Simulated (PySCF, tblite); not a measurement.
**C₃H₁₀AsB: geometry, infrared bands and NMR shifts**

What infrared bands and NMR shifts should C₃H₁₀AsB (`C=C[BH2-][AsH2+]C`) show?

The runs use tblite 0.8.0 and PySCF 2.14.0, with density-fitted response routines of our own; the level of theory stands in each step. All values are computed, except where a source is named. Atoms are numbered from 0 throughout.

## Step 1: Starting geometry

15 atoms, charge 0, multiplicity 1; geometry from: force field or distance geometry start.

Bonds of the start (Å): C0–C1 1.35, C1–B2 1.57, B2–As3 2.05, As3–C4 1.97, C0–H5 1.08, C0–H6 1.08, C1–H7 1.08, B2–H8 1.19, B2–H9 1.20, As3–H10 1.57, As3–H11 1.57, C4–H12 1.11, C4–H13 1.11, C4–H14 1.12.

## Step 2: Optimising the geometry with GFN2-xTB

The job: settings as JSON, then the geometry in Å.

```
{"job": {"kind": "relax", "xc": "GFN2-xTB", "basis": "xTB"}, "charge": 0, "multiplicity": 1}
C      2.048400     0.779300     0.852500
C      1.147700     1.113000    -0.099200
B      0.595200     0.034700    -1.100900
As    -0.548200    -1.352600    -0.121400
C     -2.070900    -0.190200     0.329000
H      2.395200    -0.237800     0.957600
H      2.415500     1.546100     1.526500
H      0.826700     2.142900    -0.172600
H      1.492000    -0.507700    -1.663400
H     -0.100600     0.582600    -1.910200
H     -1.184600    -2.353300    -1.143700
H      0.056100    -1.649700     1.300800
H     -2.840600    -0.770100     0.883000
H     -1.719300     0.653300     0.952300
H     -2.517000     0.217400    -0.612300
```

Command:

```console
OMP_NUM_THREADS=1 python probes_run.py task.json out
```

This one command runs all jobs of the session in turn.

Output:

```text
step      E/eV     max force
  0    -408.77051    2.024
  1    -408.93479    1.634
  2    -409.15415    1.269
  3    -409.37935    1.014
  4    -409.47486    1.091
  5    -409.57032    0.690
  6    -409.60398    0.488
  7    -409.63171    0.537
  8    -409.65835    0.525
  9    -409.67992    0.354
 10    -409.69110    0.249
 11    -409.69785    0.209
 12    -409.70234    0.265
 13    -409.70625    0.208
 14    -409.70936    0.123
 15    -409.71136    0.108
 16    -409.71301    0.148
 17    -409.71481    0.160
 18    -409.71656    0.114
 19    -409.71798    0.082
 20    -409.71897    0.069
 21    -409.71963    0.070
 22    -409.72010    0.061
 23    -409.72045    0.050
 24    -409.72079    0.056
 25    -409.72124    0.072
 26    -409.72181    0.085
 27    -409.72248    0.100
 28    -409.72325    0.103
 29    -409.72415    0.086
 30    -409.72520    0.104
 31    -409.72629    0.086
 32    -409.72727    0.075
 33    -409.72818    0.075
 34    -409.72925    0.083
 35    -409.73056    0.108
 36    -409.73178    0.103
 37    -409.73263    0.073
 38    -409.73312    0.069
 39    -409.73352    0.053
 40    -409.73396    0.062
 41    -409.73438    0.052
 42    -409.73472    0.056
 43    -409.73503    0.062
 44    -409.73535    0.055
 45    -409.73564    0.055
 46    -409.73584    0.040
 47    -409.73597    0.034
 48    -409.73610    0.038
 49    -409.73629    0.060
 50    -409.73658    0.071
 51    -409.73700    0.063
 52    -409.73750    0.052
 53    -409.73803    0.054
 54    -409.73862    0.082
 55    -409.73937    0.104
 56    -409.74035    0.100
 57    -409.74147    0.093
 58    -409.74259    0.101
 59    -409.74362    0.098
 60    -409.74432    0.210
 61    -409.74592    0.125
 62    -409.74785    0.119
 63    -409.74946    0.112
 64    -409.75089    0.117
 65    -409.75206    0.092
 66    -409.75357    0.094
 67    -409.75551    0.114
 68    -409.75797    0.149
 69    -409.76020    0.193
 70    -409.76190    0.202
 71    -409.76467    0.219
 72    -409.76710    0.117
 73    -409.77033    0.113
 74    -409.77424    0.141
 75    -409.77732    0.154
 76    -409.77859    0.177
 77    -409.78034    0.166
 78    -409.78083    0.264
 79    -409.78236    0.081
 80    -409.78395    0.121
 81    -409.78538    0.170
 82    -409.78639    0.084
 83    -409.78692    0.142
 84    -409.78751    0.069
 85    -409.78829    0.078
 86    -409.78886    0.097
 87    -409.78949    0.089
 88    -409.79042    0.081
 89    -409.79191    0.096
 90    -409.79359    0.121
 91    -409.79555    0.149
 92    -409.79686    0.094
 93    -409.79807    0.084
 94    -409.79882    0.072
 95    -409.80019    0.079
 96    -409.80130    0.073
 97    -409.80239    0.076
 98    -409.80320    0.068
 99    -409.80399    0.100
100    -409.80485    0.084
101    -409.80603    0.094
102    -409.80694    0.113
103    -409.80789    0.092
104    -409.80893    0.074
105    -409.81024    0.081
106    -409.81182    0.115
107    -409.81332    0.122
108    -409.81426    0.099
109    -409.81442    0.063
110    -409.81490    0.043
111    -409.81507    0.029
112    -409.81524    0.023
113    -409.81536    0.027
114    -409.81547    0.031
115    -409.81561    0.032
116    -409.81582    0.033
117    -409.81607    0.039
118    -409.81629    0.033
119    -409.81642    0.027
120    -409.81651    0.024
121    -409.81661    0.018
122    -409.81670    0.021
123    -409.81678    0.026
124    -409.81686    0.025
125    -409.81695    0.029
126    -409.81709    0.032
127    -409.81727    0.038
128    -409.81748    0.059
129    -409.81769    0.059
130    -409.81789    0.044
131    -409.81807    0.033
132    -409.81821    0.022
133    -409.81830    0.021
134    -409.81834    0.018
135    -409.81837    0.012
136    -409.81840    0.013
137    -409.81844    0.013
138    -409.81846    0.010
139    -409.81847    0.009
```

Along the way: (not every step is listed)

| step | energy from step 0 (eV) | largest force (eV/Å) |
| --- | --- | --- |
| 0 | 0.0000 | 2.0239 |
| 1 | -0.1643 | 1.6342 |
| 2 | -0.3836 | 1.2690 |
| 3 | -0.6088 | 1.0140 |
| 4 | -0.7043 | 1.0909 |
| 5 | -0.7998 | 0.6899 |
| 6 | -0.8335 | 0.4881 |
| 7 | -0.8612 | 0.5373 |
| 8 | -0.8878 | 0.5249 |
| 20 | -0.9485 | 0.0686 |
| 32 | -0.9568 | 0.0749 |
| 44 | -0.9648 | 0.0548 |
| 56 | -0.9698 | 0.1005 |
| 68 | -0.9875 | 0.1491 |
| 80 | -1.0134 | 0.1208 |
| 92 | -1.0263 | 0.0942 |
| 104 | -1.0384 | 0.0740 |
| 116 | -1.0453 | 0.0330 |
| 128 | -1.0470 | 0.0587 |
| 134 | -1.0478 | 0.0182 |
| 135 | -1.0479 | 0.0118 |
| 136 | -1.0479 | 0.0133 |
| 137 | -1.0479 | 0.0135 |
| 138 | -1.0480 | 0.0103 |
| 139 | -1.0480 | 0.0093 |

Distances of close pairs at the start and the end, largest changes first:

```
   bond  before (Å)  after (Å)  change (Å)
As3–H10       1.566      1.487      -0.078
As3–H11       1.574      1.496      -0.078
 B2–As3       2.047      2.113      +0.066
  C0–C1       1.352      1.324      -0.028
 C4–H14       1.119      1.092      -0.027
 C4–H12       1.112      1.089      -0.022
  C1–B2       1.572      1.590      +0.018
 C4–H13       1.106      1.091      -0.015
```

The next job starts from the end point, and lists it.

## Step 3: Harmonic vibrations with GFN2-xTB

The job: settings as JSON, then the geometry in Å.

```
{"job": {"kind": "ir", "xc": "GFN2-xTB", "basis": "xTB"}, "charge": 0, "multiplicity": 1}
C      1.572235     1.011934     0.972209
C      1.510008     1.131217    -0.345278
B      0.776131     0.154041    -1.362578
As    -0.440306    -1.161822    -0.242492
C     -1.991322    -0.332022     0.607441
H      1.090827     0.176057     1.484363
H      2.105641     1.702118     1.610285
H      2.029375     1.979906    -0.781752
H      1.504147    -0.527490    -2.011312
H     -0.083304     0.672364    -2.020453
H     -1.155445    -2.197375    -1.035274
H     -0.072386    -2.139887     0.827496
H     -2.652750    -1.063594     1.070206
H     -1.655660     0.381512     1.361464
H     -2.541605     0.221030    -0.156237
```

Output:

```text
mode    cm-1     km/mol
  1      71.7      1.19
  2      95.5      0.60
  3     109.0      0.51
  4     153.0      3.52
  5     178.8      4.86
  6     271.0     10.84
  7     304.9      3.04
  8     448.9      2.53
  9     506.5     18.08
 10     588.9     73.81
 11     620.4     22.44
 12     654.3     12.01
 13     744.9      6.23
 14     824.6      3.59
 15     851.4    246.39
 16     876.5      8.02
 17     885.1     71.52
 18     913.6     23.90
 19     966.1    117.06
 20     983.2    152.79
 21    1035.8      9.60
 22    1056.5     37.73
 23    1172.4     39.64
 24    1273.7      1.03
 25    1299.0      3.46
 26    1413.1      2.03
 27    1429.7      1.01
 28    1442.3      2.24
 29    1675.8      3.04
 30    1946.6    592.53
 31    2014.7    488.44
 32    2344.1    171.25
 33    2442.2    159.42
 34    2911.1    131.52
 35    2963.8     16.40
 36    2972.7     11.06
 37    2985.2     15.05
 38    3007.5     73.19
 39    3059.8     86.96
```

Which atoms move in the most intense modes:

```csv
cm⁻¹,km/mol,atoms
851,246.4,"H12 32 %, H11 16 %, C4 15 %, H14 14 %"
966,117.1,"H8 19 %, H9 18 %, H6 14 %, B2 12 %"
983,152.8,"H10 40 %, H11 39 %"
1947,592.5,H11 98 %
2015,488.4,H10 98 %
2344,171.2,H9 92 %
2442,159.4,H8 92 %
2911,131.5,H5 93 %
```

## Step 4: Shielding tensors: PBE0/pcSseg-1

The job, as its differences from that of step 3:

```diff
@@ -1,2 +1,2 @@
-{"job": {"kind": "ir", "xc": "GFN2-xTB", "basis": "xTB"}, "charge": 0, "multiplicity": 1}
+{"job": {"kind": "nmr", "xc": "PBE0", "basis": "pcSseg-1"}, "charge": 0, "multiplicity": 1}
 C      1.572235     1.011934     0.972209
```

Method: GIAO PBE0/pcSseg-1 NMR shielding, non-relativistic, gas phase.

Output:

```text
coarse grid: 52776 points
cycle   1  E = -2380.2079795638  dE = -5.407e-01  |g| = 8.578e-01  |ddm| = 3.365e+00
cycle   2  E = -2380.1782727789  dE =  2.971e-02  |g| = 8.239e-01  |ddm| = 1.270e+00
cycle   3  E = -2380.2904966338  dE = -1.122e-01  |g| = 1.467e-01  |ddm| = 8.369e-01
cycle   4  E = -2380.2945349958  dE = -4.038e-03  |g| = 7.623e-02  |ddm| = 1.624e-01
cycle   5  E = -2380.2959286319  dE = -1.394e-03  |g| = 8.111e-03  |ddm| = 5.879e-02
cycle   6  E = -2380.2959463280  dE = -1.770e-05  |g| = 3.178e-03  |ddm| = 1.281e-02
cycle   7  E = -2380.2959492887  dE = -2.961e-06  |g| = 6.578e-04  |ddm| = 3.352e-03
final grid: 111632 points
cycle   8  E = -2380.2959103573  dE = -4.870e-08  |g| = 6.664e-04  |ddm| = 2.070e-03
cycle   9  E = -2380.2959103154  dE =  4.195e-08  |g| = 7.900e-04  |ddm| = 1.189e-03
cycle  10  E = -2380.2959104706  dE = -1.552e-07  |g| = 6.330e-05  |ddm| = 6.216e-04
cycle  11  E = -2380.2959104717  dE = -1.098e-09  |g| = 2.013e-05  |ddm| = 8.028e-05
cycle  12  E = -2380.2959104718  dE = -8.913e-11  |g| = 4.720e-06  |ddm| = 1.984e-05
converged SCF energy = -2380.2959104718

GIAO shielding tensors (ppm)
atom      isotropic    diamagn.    paramagn.     s11        s22        s33       span
  0 C       63.449     257.202    -193.753    -44.666     90.150    144.862    189.528
  1 C       29.819     256.410    -226.590    -99.547     12.520    176.485    276.032
  2 B      120.785     185.567     -64.783     95.534    124.531    142.288     46.754
  3 As    1582.428    2879.066   -1296.639   1476.412   1523.875   1746.996    270.584
  4 C      185.127     249.939     -64.812    174.895    185.988    194.497     19.602
  5 H       26.758      34.791      -8.033     23.566     24.997     31.711      8.145
  6 H       26.342      29.697      -3.355     23.772     24.944     30.311      6.539
  7 H       24.705      29.422      -4.717     22.903     24.747     26.465      3.562
  8 H       28.694      28.719      -0.025     24.759     27.943     33.380      8.622
  9 H       28.781      29.342      -0.562     24.466     27.730     34.146      9.679
 10 H       27.807      30.156      -2.350     20.732     22.559     40.129     19.397
 11 H       27.252      30.618      -3.366     20.728     21.724     39.303     18.575
 12 H       30.313      28.636       1.677     24.204     27.220     39.514     15.310
 13 H       30.066      31.068      -1.002     23.966     28.653     37.579     13.613
 14 H       30.597      29.955       0.641     25.078     27.701     39.011     13.933
```

It took 24 s on 1 thread of Arm Neoverse V1, shared host; peak memory 0.74 GiB.

The references, computed at this level on geometries of the same kind, shield at (ppm): 1H TMS 31.72, 13C TMS 186.9, 11B BF3·OEt2 100.1, 75As AsH3 1989. Their shielding less the atom's gives the shift. The references are single molecules in the gas phase. Shifts against hydride references such as AlH4− lie on their own scale. Atoms listed in one row are averaged.

```
        atoms                               environment  σ (ppm)  δ (ppm)
           C1                                 alkene CH     29.8    157.1
           C0                      terminal =CH2 carbon     63.4    123.5
           C4                methyl carbon bonded to As    185.1      1.8
           H7                  hydrogen on an alkene CH    24.70     7.01
           H6        hydrogen on a terminal =CH2 carbon    26.34     5.37
           H5        hydrogen on a terminal =CH2 carbon    26.76     4.96
     H10, H11     hydrogen on an arsenic bonded to C, B    27.53     4.19
       H8, H9       hydrogen on a boron bonded to C, As    28.74     2.98
H12, H13, H14  hydrogen on a methyl carbon bonded to As    30.33     1.39
           B2                boron bonded to C, As, 2 H    120.8    -20.7
          As3               arsenic bonded to C, B, 2 H     1582      406
```

Charges from the same density, by scheme (e):

```
atoms  Mulliken    IAO  Hirshfeld  ESP fit
   C0     -0.24  -0.34      -0.14    -0.59
   C1     -0.33  -0.21      -0.11    -0.04
   B2      0.11  -0.41      -0.07    -0.15
  As3     -0.04   0.71       0.39     0.43
   C4     -0.41  -0.61      -0.15    -0.46
```

Mayer bond orders: C0–C1 1.97, C1–B2 0.94, B2–As3 0.62, As3–C4 1.03.

## Step 5: Results

| quantity | value |
| --- | --- |
| strongest single infrared mode (GFN2-xTB) | 1947 cm⁻¹, 593 km/mol |
| zero-point energy (GFN2-xTB) | 70.8 kcal/mol |
| 13C shifts against TMS (PBE0/pcSseg-1) | 157.1, 123.5, 1.8 ppm |
| 1H shifts against TMS (PBE0/pcSseg-1, means over atoms taken as alike) | 7.01, 5.37, 4.96, 4.19, 2.98, 1.39 ppm |
| 11B shifts against BF3·OEt2 (PBE0/pcSseg-1) | -20.7 ppm |
| 75As shifts against AsH3 (PBE0/pcSseg-1) | 406 ppm |

What this shows: Over 139 steps the energy fell by 1.048 eV; of the close pairs, As3–H10 changed most, 1.566 to 1.487 Å. No mode is imaginary among the 39: a minimum at this level. The strongest single mode, at 1947 cm⁻¹, moves mainly H11. Unscaled tight-binding wavenumbers are off by several per cent, some by more. Its intensities can rank the bands wrongly. The most deshielded carbon is C1 (alkene CH), at 157.1 ppm: the olefinic region. H7 (hydrogen on an alkene CH) lies farthest downfield among hydrogen, at 7.01 ppm; attached to an sp2 carbon and in the plane of the double bond. Spin-orbit coupling is left out, which matters for shieldings and couplings at and beside the heavy atoms.
